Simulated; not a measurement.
**PaSb (rocksalt): the equilibrium volume**

At what volume is PaSb (rocksalt) free of pressure? The start comes from a prototype table, not from a measured structure.

Program: an electronic-structure code. Level of theory: DFT PBE+U (U_eff = 3 eV on Pa 5f), scalar-relativistic, plane waves, PAW. These are calculated values, not measurements.

3 further runs of the same task are left out: 3 that didn't finish.

## (1) The system as given

It takes space group Fm-3m (No. 225, cubic). Conventional cell: a = 6.496 Å, b = 6.496 Å, c = 6.496 Å, α = 90.00°, β = 90.00°, γ = 90.00°. Around Pa (site symmetry m-3m) lie 6 Sb at 3.25 Å. Sb (site symmetry m-3m) is surrounded by 6 Pa at 3.25 Å.

Structure file:

```cif
data_structure
_symmetry_space_group_name_H-M 'P 1'
_symmetry_Int_Tables_number 1
_cell_length_a 4.5931
_cell_length_b 4.5931
_cell_length_c 4.5931
_cell_angle_alpha 60.000
_cell_angle_beta 60.000
_cell_angle_gamma 60.000
_cell_volume 68.52
loop_
_atom_site_label
_atom_site_type_symbol
_atom_site_fract_x
_atom_site_fract_y
_atom_site_fract_z
_atom_site_occupancy
Pa1 Pa 0.50000 0.50000 0.50000 1
Sb1 Sb 0.00000 0.00000 0.00000 1
```

Starting moments: Pa 2.00 μB.

## (2) A coarse mesh, to find the state of the open shells

input.yaml

```yaml
crystal:
  lattice:
    - [0.0, 3.2478376148, 3.2478376148]
    - [3.2478376148, 0.0, 3.2478376148]
    - [3.2478376148, 3.2478376148, 0.0]
  atoms:
    - { symbol: Pa, position: [0.5, 0.5, 0.5], spin: 2.0 }
    - { symbol: Sb, position: [0.0, 0.0, 0.0] }
basis:
  ecutwfc: 420
  ecutrho_ratio: 4
kpoints:
  mp_grid: { grid: [4, 4, 4] }
hamiltonian:
  xc: pbe
  hubbard: { sites: [{ species: Pa, l: f, u_eff: 3.0 }] }
scf:
  occupations: { method: gaussian, width: 0.05 }
output:
  forces: true
  stress: true
  eigenvalues: true
  populations: true
  hubbard: { sites: [{ species: Pa, l: f }] }
magnetization:
  spin_polarized: true
```

The program printed:

```text
Warning: RAYON_NUM_THREADS=2 ignored (pool sized by the plan → 2); use --threads N
Pa: projections on atomic orbitals take those of the free atom [Xe 4f14 5d10] 5f2 6s2 6p6 6d1 7s2, of charge +0.00 (hamiltonian.pseudopotentials.projection_atoms); the dataset's partial waves leave at most 6.5e-5 of an orbital's norm unspanned inside its sphere
Sb: projections on atomic orbitals take those of the free atom [Kr] 4d10 5s2 5p3, of charge +0.00 (hamiltonian.pseudopotentials.projection_atoms); the dataset's partial waves leave at most 3.6e-6 of an orbital's norm unspanned inside its sphere
band count auto-derived: 24, from the close of a first SCF at 19 (N_el = 28.0; filled up to band 14; 19 by the electrons, moments and atoms)
Engine: dft, x86_64-unknown-linux-gnu
Pseudopotentials: kind: paw
Pseudopotential: Pa, paw, valence charge 13, recommended cutoff 420 eV (normal), Pa.paw
Pseudopotential: Sb, paw, valence charge 15, recommended cutoff 420 eV (normal), Sb.paw
Functional definition: PBE
  parameter kappa = 0.804
  parameter beta = 0.06672455060314922
  exchange = pbe_x(kappa = kappa, mu = beta*pi^2/3)
  correlation = pbe_c(beta = beta)
Crystal: 2 atoms, lattice volume = 68.519 Å³
Basis set: ecut = 420 eV, 1363 PW (Γ), exchange–correlation on 64×64×64 points (8 copies of the dense FFT grid, shifted against one another)
Bands: 19, of which v1, the nominal top of the filled ones, is band 14 counted from 1 (13 counted from 0)
Symmetry: 48 space group operations
Space group: Fm-3m (ITA 225), of the structure as read, at distance tolerance 4.1e-5 Å
Magnetic group: BNS 225.116 (UNI 1618), of the structure as read, at distance tolerance 4.1e-5 Å
k-points: 8 of 64
Non-local potential: Pa, projectors of the file, l = 0: 3, l = 1: 2, l = 2: 2, l = 3: 3
Non-local potential: Sb, projectors of the file, l = 0: 2, l = 1: 2, l = 2: 2, l = 3: 2
PAW form: soft (Blöchl's): semilocal exchange-correlation on the pseudo side does not see the compensation charge
PAW one-centre angular grid: Pa, 590 points (default); XC on 64 Gauss nodes
PAW one-centre angular grid: Sb, 590 points (default); XC on 64 Gauss nodes
Initial density: superposition of atomic densities (chi_scale 0.1, normalization cell)
Starting moments: Σ|m| = 2 μB on 1 of 2 sites
Initial wavefunctions: pseudopotential atomic-orbital guess
Functional: x = pbe(κ = 0.804, μ = 0.2195149727645171), c = pbe(β = 0.06672455060314922)
SCF iter   1: F=—  HF=-20131.123147 eV  |F-HF|=—  |Δ(HF+E_count)|=         —  Δρ=3.79e-2 (↑3.79e-2 ↓2.14e-2)  dr2=2.97e0  dr2_m=2.28e-1  M=0.875 μB ∫|m|=0.951 μB  β_m=0.30  ethr=3.10e-3  ⟨swp⟩=5.8  Hψ=1354  notcnv=0
preconditioner: auto → Kerker (q_TF=auto, 2.350 Å⁻¹)  [metal: Δε(μ)=0.015 eV  Ē_g=5.176 eV  σ=0.050 eV  W_gap=0.17  n_scr=14 (ndim 8)  ℏωp=14.2 eV  f_vac=0.000  D(μ)=3.08/eV (n_scr^D=26)]
spin=Collinear: Kerker preconditioning applied to the charge; magnetization (m = ρ↑ − ρ↓) channel mixes plain (no charge-response kernel on spin).
SCF iter   2: F=—  HF=-20130.876163 eV  |F-HF|=—  |Δ(HF+E_count)|=   2.47e-1  Δρ=2.01e-2 (↑2.01e-2 ↓1.51e-2)  dr2=9.63e-1  dr2_m=8.55e-2  M=0.909 μB ∫|m|=1.007 μB  β_m=0.30  ethr=3.10e-3  ⟨swp⟩=2.4  Hψ=533  notcnv=0  defer=11
SCF iter   3: F=—  HF=-20130.855298 eV  |F-HF|=—  |Δ(HF+E_count)|=   2.09e-2  Δρ=3.42e-2 (↑3.42e-2 ↓9.01e-3)  dr2=7.42e-1  dr2_m=2.45e-1  M=1.719 μB ∫|m|=1.795 μB  β_m=1.00  ethr=3.10e-3  ⟨swp⟩=3.0  Hψ=534  notcnv=0  defer=9
SCF iter   4: F=—  HF=-20130.825255 eV  |F-HF|=—  |Δ(HF+E_count)|=   3.00e-2  Δρ=1.29e-2 (↑1.29e-2 ↓9.67e-3)  dr2=1.14e-1  dr2_m=6.17e-2  M=1.146 μB ∫|m|=1.270 μB  β_m=0.30  ethr=2.65e-3  ⟨swp⟩=2.4  Hψ=533  notcnv=0  defer=6
SCF iter   5: F=—  HF=-20130.914696 eV  |F-HF|=—  |Δ(HF+E_count)|=   8.94e-2  Δρ=1.50e-2 (↑1.50e-2 ↓3.75e-3)  dr2=2.95e-1  dr2_m=3.04e-2  M=1.697 μB ∫|m|=1.780 μB  β_m=1.00  ethr=4.08e-4  ⟨swp⟩=2.7  Hψ=510  notcnv=0  defer=7
SCF iter   6: F=—  HF=-20131.005018 eV  |F-HF|=—  |Δ(HF+E_count)|=   9.03e-2  Δρ=7.81e-3 (↑7.81e-3 ↓3.39e-3)  dr2=1.17e-1  dr2_m=3.79e-3  M=1.716 μB ∫|m|=1.805 μB  β_m=1.00  ethr=4.08e-4  ⟨swp⟩=2.9  Hψ=524  notcnv=0  defer=7
SCF iter   7: F=—  HF=-20131.074234 eV  |F-HF|=—  |Δ(HF+E_count)|=   6.92e-2  Δρ=1.17e-2 (↑1.17e-2 ↓3.28e-3)  dr2=9.14e-2  dr2_m=2.92e-2  M=1.380 μB ∫|m|=1.491 μB  β_m=0.30  ethr=4.08e-4  ⟨swp⟩=3.0  Hψ=629  notcnv=0  defer=7
SCF iter   8: F=—  HF=-20131.143841 eV  |F-HF|=—  |Δ(HF+E_count)|=   6.96e-2  Δρ=1.41e-2 (↑1.41e-2 ↓2.52e-3)  dr2=2.63e-1  dr2_m=2.26e-2  M=1.719 μB ∫|m|=1.831 μB  β_m=1.00  ethr=3.26e-4  ⟨swp⟩=2.9  Hψ=659  notcnv=0  defer=8
SCF iter   9: F=—  HF=-20131.170322 eV  |F-HF|=—  |Δ(HF+E_count)|=   2.65e-2  Δρ=9.96e-3 (↑9.96e-3 ↓4.40e-3)  dr2=2.03e-1  dr2_m=5.31e-3  M=1.719 μB ∫|m|=1.839 μB  β_m=1.00  ethr=3.26e-4  ⟨swp⟩=2.3  Hψ=414  notcnv=0  defer=8
SCF iter  10: F=—  HF=-20131.172462 eV  |F-HF|=—  |Δ(HF+E_count)|=   2.14e-3  Δρ=3.74e-3 (↑3.74e-3 ↓3.34e-3)  dr2=5.07e-2  dr2_m=2.59e-4  M=1.719 μB ∫|m|=1.828 μB  β_m=0.30  ethr=3.26e-4  ⟨swp⟩=2.7  Hψ=462  notcnv=0  defer=7
[... 1 line left out ...]
spin-set hold released at iteration 10 (site moments contracting): the magnetisation degrees of freedom join the quasi-Newton model from the next iteration; the mixer history was flushed
[... 6 lines left out ...]
SCF 1, on 19 bands, converged in 16 iterations: F = -20131.185685 eV; the run's SCF on all bands comes behind
The result of the SCF on 19 bands, without a stress, told ahead of the SCF on all bands, whose result is the run's:
SCF converged after 16 iterations
Magnetization: 1.7187 μB (14.8594 up, 13.1406 down)
Absolute magnetization: 1.8302 μB (∫|ρ↑−ρ↓|, with the PAW one-centre terms)
Spin contamination: 0.0381 ħ² per cell (⟨S²⟩ above its minimum at these occupations)
Per-site moments (μB) at R_I (Å): [(1.446751420494407, 1.339733016105), (-0.047179782241324825, 1.339733016105)]
Free energy (F): -20131.185685 eV
Harris-Foulkes:  -20131.185684 eV  (|F-HF|=1.35e-8)
Internal energy: -20131.177180 eV  (E = F + TS)
E sigma→0 (E₀):  -20131.181432 eV
Entropy (-TS):   -0.008505 eV (-4.252 meV/atom)
Fermi energy:    11.652919 eV
--- Per-component energies (eV) ---
  E_band       = -193.469611
  E_kinetic    = 448.601340
  E_local      = -2187.813448  (includes V_loc(G=0)·N_el)
  E_nonlocal   = 563.889189
  E_hartree    = 928.040526
  E_xc         = -367.919650
  E_vxc        = -267.329366  (∫ρ·V_xc dr)
  E_hubbard    = 1.381343  (on-site DFT+U / exact-exchange correction)
  E_vhub       = 0.187500  (the Hubbard potential's part of the band-sum identity)
  E_paw        = -17044.032221  (= ΣΔE_a)
  E_vpaw       = -607.089213  (= ΣTr[D̂ρ^β])
  E_aug_tail   = 0.000002  (compensation charges beyond the density's cutoff)
  E_ewald      = -2473.324260
  E_smearing   = -0.008505  (= −TS)
  E_closure    = 0.000000  (closes the sum)
  Σ components = -20131.185685   (vs F -20131.185685, Δ=0.00e0)
--- Forces (eV/Å), atoms counted from 1 ---
  atom   1  Pa     0.00000000    -0.00000000    -0.00000000
  atom   2  Sb    -0.00000000     0.00000000    -0.00000000
  max |Σ_I F_I| component: 3.64e-29 eV/Å
--- Band table (eV; the first three rows and the last of 16) ---
  k-point 0 ↑: bands = ["-31.2367", "-16.9073", "-16.9073", "-16.8757", "-16.8757", "-16.8757", "-7.7003", "-7.7003", "-7.7003", "1.4963", "10.1427", "10.1427", "10.1427", "11.5887", "11.5887", "11.5887", "12.3040", "12.3040", "12.7947"]
  k-point 1 ↑: bands = ["-31.2338", "-16.9090", "-16.9090", "-16.8754", "-16.8747", "-16.8747", "-7.8338", "-7.7015", "-7.7015", "2.1583", "8.3719", "9.3811", "9.3811", "11.2978", "11.7078", "11.7078", "12.3915", "12.3915", "12.8595"]
  k-point 2 ↑: bands = ["-31.2310", "-16.9108", "-16.9108", "-16.8752", "-16.8737", "-16.8737", "-7.9594", "-7.7024", "-7.7024", "3.0305", "6.8793", "8.8277", "8.8277", "11.3956", "11.6597", "11.6597", "13.1422", "13.1929", "13.1929"]
  k-point 7 ↓: bands = ["-30.4200", "-16.9192", "-16.9159", "-16.8871", "-16.8871", "-16.8852", "-7.1426", "-7.1426", "-7.0829", "2.6060", "8.7243", "9.3114", "9.3114", "12.8230", "12.8230", "13.8365", "13.9368", "13.9368", "14.0239"]
Bands: 24, of which v1, the nominal top of the filled ones, is band 14 counted from 1 (13 counted from 0)
Initial density: handed on by an earlier stage of this run
Starting moments: Σ|m| = 2 μB on 1 of 2 sites; this step starts from the density that it was given
[... 2 lines left out ...]
preconditioner: auto → none  [insulator: Δε(μ)=0.061 eV  Ē_g=5.584 eV  σ=0.050 eV  W_gap=0.51  n_scr=14 (ndim 8)  ℏωp=14.2 eV  f_vac=0.000  D(μ)=6.80/eV (n_scr^D=88)  ε∞_Penn≈7.5]
[... 1 line left out ...]
SCF 2 converged in 2 iterations: F = -20131.185685 eV  dr2 = 2.59e-8
Symmetry: 16 space group operations
k-points: 13 of 64
Initial density: read from a saved state, or passed on in memory by an earlier SCF of this step, an earlier step, the calling program or the single point that the run made first
[... 1 line left out ...]
preconditioner: auto → none  [insulator: Δε(μ)=0.372 eV  Ē_g=5.738 eV  σ=0.050 eV  W_gap=0.53  n_scr=14 (ndim 8)  ℏωp=14.2 eV  f_vac=0.000  D(μ)=1.88/eV (n_scr^D=14)  ε∞_Penn≈7.1]
[... 7 lines left out ...]
SCF 3 converged in 8 iterations: F = -20131.785321 eV  dr2 = 7.46e-10
Symmetry: 12 space group operations
[... 1 line left out ...]
preconditioner: auto → none  [insulator: Δε(μ)=0.063 eV  Ē_g=5.743 eV  σ=0.050 eV  W_gap=0.62  n_scr=14 (ndim 8)  ℏωp=14.2 eV  f_vac=0.000  D(μ)=1.79/eV (n_scr^D=14)  ε∞_Penn≈7.1]
[... 6 lines left out ...]
SCF 4 converged in 7 iterations: F = -20131.728058 eV  dr2 = 1.27e-8
[... 1 line left out ...]
preconditioner: auto → Kerker (q_TF=auto, 2.350 Å⁻¹)  [metal: Δε(μ)=0.051 eV  Ē_g=5.725 eV  σ=0.050 eV  W_gap=0.50  n_scr=14 (ndim 8)  ℏωp=14.2 eV  f_vac=0.000  D(μ)=2.04/eV (n_scr^D=14)]
spin=Collinear: Kerker preconditioning applied to the charge; magnetization (m = ρ↑ − ρ↓) channel mixes plain (no charge-response kernel on spin).
[... 1 line left out ...]
preconditioner: auto → none  [insulator: Δε(μ)=0.096 eV  Ē_g=6.178 eV  σ=0.050 eV  W_gap=0.81  n_scr=14 (ndim 8)  ℏωp=14.2 eV  f_vac=0.000  D(μ)=1.97/eV (n_scr^D=14)  ε∞_Penn≈6.3]
[... 8 lines left out ...]
SCF 5 converged in 9 iterations: F = -20131.778147 eV  dr2 = 1.25e-9
[... 2 lines left out ...]
eigensolver tolerance schedule: the retry pair's looser diagonalisation over-reported the residual by 49707.44 of it (diagonalisation noise at an unbounded share of the residual, at the tolerance the schedule requests for it); recorded, not acted on — ethr = c·dr2/N_el stays at c = 1.0e-1
preconditioner: auto → none  [insulator: Δε(μ)=0.103 eV  Ē_g=6.111 eV  σ=0.050 eV  W_gap=0.51  n_scr=14 (ndim 8)  ℏωp=14.2 eV  f_vac=0.000  D(μ)=1.49/eV (n_scr^D=14)  ε∞_Penn≈6.4]
[... 1 line left out ...]
SCF 6 converged in 2 iterations: F = -20131.785321 eV  dr2 = 1.42e-10
Symmetry: 8 space group operations
k-points: 18 of 64
Initial wavefunctions: those read from a saved state, or passed on in memory by an earlier step or the calling program
iter 1 solved again at ethr=1.00e-12 eV; its pass at ethr=3.57e-6 eV (dr2=1.42e-10 eV) is discarded
SCF iter   1: F=—  HF=-20131.785321 eV  |F-HF|=—  |Δ(HF+E_count)|=         —  Δρ=3.61e-7 (↑3.61e-7 ↓2.93e-7)  dr2=1.42e-10  dr2_m=1.98e-11  M=1.719 μB ∫|m|=1.884 μB  ethr=1.00e-12  ⟨swp⟩=1.0  Hψ=4953  notcnv=0
SCF iter   2: F=—  HF=-20131.792871 eV  |F-HF|=—  |Δ(HF+E_count)|=   7.55e-3  Δρ=6.08e-4 (↑6.08e-4 ↓3.80e-4)  dr2=1.12e-3  dr2_m=2.68e-5  M=1.719 μB ∫|m|=1.868 μB  ethr=3.57e-6  ⟨swp⟩=1.0  Hψ=4104  notcnv=0
preconditioner: auto → Kerker (q_TF=auto, 2.350 Å⁻¹)  [metal: Δε(μ)=0.042 eV  Ē_g=6.031 eV  σ=0.050 eV  W_gap=0.42  n_scr=14 (ndim 8)  ℏωp=14.2 eV  f_vac=0.000  D(μ)=1.07/eV (n_scr^D=8)]
spin=Collinear: Kerker preconditioning applied to the charge; magnetization (m = ρ↑ − ρ↓) channel mixes plain (no charge-response kernel on spin).
SCF iter   3: F=—  HF=-20131.792868 eV  |F-HF|=—  |Δ(HF+E_count)|=   3.29e-6  Δρ=4.62e-4 (↑4.62e-4 ↓8.80e-5)  dr2=3.23e-4  dr2_m=2.66e-5  M=1.719 μB ∫|m|=1.861 μB  ethr=3.57e-6  ⟨swp⟩=1.0  Hψ=2350  notcnv=0
SCF iter   4: F=—  HF=-20131.792819 eV  |F-HF|=—  |Δ(HF+E_count)|=   4.88e-5  Δρ=1.29e-5 (↑1.29e-5 ↓1.10e-5)  dr2=2.17e-7  dr2_m=4.84e-8  M=1.719 μB ∫|m|=1.862 μB  ethr=1.55e-6  ⟨swp⟩=1.0  Hψ=1872  notcnv=0
SCF iter   5: F=-20131.792821 eV  HF=-20131.792821 eV  |F-HF|=6.13e-9  |Δ(HF+E_count)|=   1.54e-6  Δρ=2.76e-6 (↑2.76e-6 ↓2.45e-6)  dr2=1.28e-8  dr2_m=2.03e-9  M=1.719 μB ∫|m|=1.862 μB  ethr=3.57e-10  ⟨swp⟩=2.0  Hψ=2479  notcnv=0
SCF iter   6: F=-20131.792821 eV  HF=-20131.792821 eV  |F-HF|=5.97e-9  |Δ(HF+E_count)|=  1.35e-10  Δρ=2.76e-6 (↑2.76e-6 ↓2.45e-6)  dr2=1.26e-8  dr2_m=2.05e-9  M=1.719 μB ∫|m|=1.862 μB  ethr=4.56e-11  ⟨swp⟩=1.1  Hψ=2883  notcnv=0
SCF 7 converged in 6 iterations: F = -20131.792821 eV  dr2 = 1.26e-8
iter 1 solved again at ethr=4.51e-11 eV; its pass at ethr=3.10e-3 eV (dr2=1.26e-8 eV) is discarded
SCF iter   1: F=—  HF=-20131.792821 eV  |F-HF|=—  |Δ(HF+E_count)|=         —  Δρ=2.76e-6 (↑2.76e-6 ↓2.45e-6)  dr2=1.26e-8  dr2_m=2.05e-9  M=1.719 μB ∫|m|=1.862 μB  β_m=0.30  ethr=4.51e-11  ⟨swp⟩=2.6  Hψ=3899  notcnv=0
preconditioner: auto → Kerker (q_TF=auto, 2.350 Å⁻¹)  [metal: Δε(μ)=0.046 eV  Ē_g=6.041 eV  σ=0.050 eV  W_gap=0.46  n_scr=14 (ndim 8)  ℏωp=14.2 eV  f_vac=0.000  D(μ)=1.11/eV (n_scr^D=8)]
spin=Collinear: Kerker preconditioning applied to the charge; magnetization (m = ρ↑ − ρ↓) channel mixes plain (no charge-response kernel on spin).
SCF iter   2: F=-20131.792821 eV  HF=-20131.792821 eV  |F-HF|=1.58e-9  |Δ(HF+E_count)|=  1.35e-10  Δρ=2.03e-6 (↑2.03e-6 ↓1.78e-6)  dr2=6.00e-9  dr2_m=1.25e-9  M=1.719 μB ∫|m|=1.862 μB  ethr=4.51e-11  ⟨swp⟩=4.9  Hψ=2192  notcnv=0
SCF 8 converged in 2 iterations: F = -20131.792821 eV  dr2 = 6.00e-9
SCF converged after 2 iterations
Stability not told: the lowest value that the SCF's own minimisation read on its close, 9.2e-2 (residual 2.5e-3), is positive but too near zero to vouch for directions that it does not look along: no lower mode is shown, and none is ruled out
Magnetization: 1.7187 μB (14.8594 up, 13.1406 down)
Absolute magnetization: 1.8608 μB (∫|ρ↑−ρ↓|, with the PAW one-centre terms)
Spin contamination: 0.0385 ħ² per cell (⟨S²⟩ above its minimum at these occupations)
Per-site moments (μB) at R_I (Å): [(1.5507368194497644, 1.339733016105), (-0.057885188418688796, 1.339733016105)]
Free energy (F): -20131.792821 eV
Harris-Foulkes:  -20131.792821 eV  (|F-HF|=1.58e-9)
Internal energy: -20131.791429 eV  (E = F + TS)
E sigma→0 (E₀):  -20131.792125 eV
Entropy (-TS):   -0.001391 eV (-0.696 meV/atom)
Fermi energy:    11.384293 eV
--- Per-component energies (eV) ---
  E_band       = -191.116885
  E_kinetic    = 449.610408
  E_local      = -2195.814660  (includes V_loc(G=0)·N_el)
  E_nonlocal   = 568.869485
  E_hartree    = 932.486016
  E_xc         = -367.124242
  E_vxc        = -266.368252  (∫ρ·V_xc dr)
  E_hubbard    = 0.653207  (on-site DFT+U / exact-exchange correction)
  E_vhub       = -1.435940  (the Hubbard potential's part of the band-sum identity)
  E_paw        = -17047.147385  (= ΣΔE_a)
  E_vpaw       = -610.947005  (= ΣTr[D̂ρ^β])
  E_aug_tail   = 0.000002  (compensation charges beyond the density's cutoff)
  E_ewald      = -2473.324260
  E_smearing   = -0.001391  (= −TS)
  E_closure    = -0.000000  (closes the sum)
  Σ components = -20131.792821   (vs F -20131.792821, Δ=0.00e0)
--- Forces (eV/Å), atoms counted from 1 ---
  atom   1  Pa     0.00000000     0.00000000     0.00000000
  atom   2  Sb     0.00000000     0.00000000     0.00000000
  max |Σ_I F_I| component: 3.16e-29 eV/Å
--- Stress (GPa, compression-positive) ---
       -3.368077      -0.000000      -0.293987
        0.000000      -2.049026       0.000000
       -0.293987       0.000000      -3.368077
  P = ⅓ Tr σ = -2.9284 GPa (-29.284 kbar)
--- Band table (eV; the first three rows and the last of 36) ---
  k-point 0 ↑: bands = ["-30.7626", "-16.9071", "-16.8987", "-16.8763", "-16.8702", "-16.8678", "-7.3734", "-7.3546", "-7.3133", "1.5008", "9.5160", "9.9520", "11.0013", "11.6800", "11.6993", "11.7324", "12.4130", "12.4564", "12.9774", "13.2474", "13.2807", "13.7164", "14.1784", "14.2036"]
  k-point 1 ↑: bands = ["-30.7596", "-16.9088", "-16.9003", "-16.8755", "-16.8693", "-16.8673", "-7.4858", "-7.3747", "-7.3265", "2.1654", "8.3296", "9.3507", "9.4762", "10.8087", "11.4648", "12.4617", "12.5244", "12.5737", "13.6860", "13.9600", "13.9836", "14.1628", "14.2317", "15.8898"]
  k-point 2 ↑: bands = ["-30.7566", "-16.9105", "-16.9020", "-16.8747", "-16.8683", "-16.8667", "-7.6181", "-7.3757", "-7.3289", "3.0311", "6.9175", "8.8541", "8.8851", "10.5360", "11.3199", "13.4127", "13.5829", "13.7446", "13.8677", "13.8920", "13.9716", "14.0604", "14.1247", "15.4075"]
  k-point 17 ↓: bands = ["-29.9054", "-16.9184", "-16.9074", "-16.8936", "-16.8801", "-16.8772", "-6.7941", "-6.7578", "-6.7503", "2.2644", "9.2613", "10.3181", "10.4535", "10.4656", "13.9188", "14.0011", "14.2771", "14.3164", "14.5408", "14.6540", "14.7582", "15.0621", "15.1234", "15.2517"]
Occupation matrices written to <dir>
--- Löwdin populations: 2 sites ---
  site symbol       q [e]    m [muB]
     0     Pa     12.9323     1.8476
     1     Sb     15.0246    -0.1396
  spilling = 0.001538 (of n_electrons = 28.000000)
--- Occupation matrices: 1 shell (run DFT+U table (all-electron-ortho-atomic); ε = 1.15e-2) ---
  Pa0 f_5F: site group Oh (m-3m)
  Pa0 f_5F up     Tr n = 1.7258  λ = 0.008 0.012 0.013 0.014 0.027 0.718 0.935  [4× xyz 0.25 (T2u 0.71) T2u(0.71) | y(3x2-y2) 0.62 (T1u 1.00) T1u(1.00) | z3 0.46 (T1u 0.92) T1u(0.92) | z3 0.45 (T1u 0.90) T1u(0.90)]
  Pa0 f_5F dn     Tr n = 0.1025  λ = 0.003 0.010 0.010 0.010 0.022 0.023 0.024  [4× xyz 0.25 (T2u 0.74) T2u(0.74) | 3× z3 0.33 (T1u 0.99) T1u(0.99)]
  Tr n, λ and their labels are of the run-group-symmetrised matrices; stabiliser: 8 of 96 elements of G0×{1,Θ} (closed), max defect 1.4e-15 at τ = 2.4e-3
```

It took 58 s on 2 threads of an x86-64 CPU, shared host; peak memory 0.51 GiB.

This gives: volume 34.260 Å³/atom, pressure -2.93 GPa, a metal on this mesh, moments in the atoms' spheres Pa 1.55; Sb -0.06 μB.

[end of part 1 of 4]
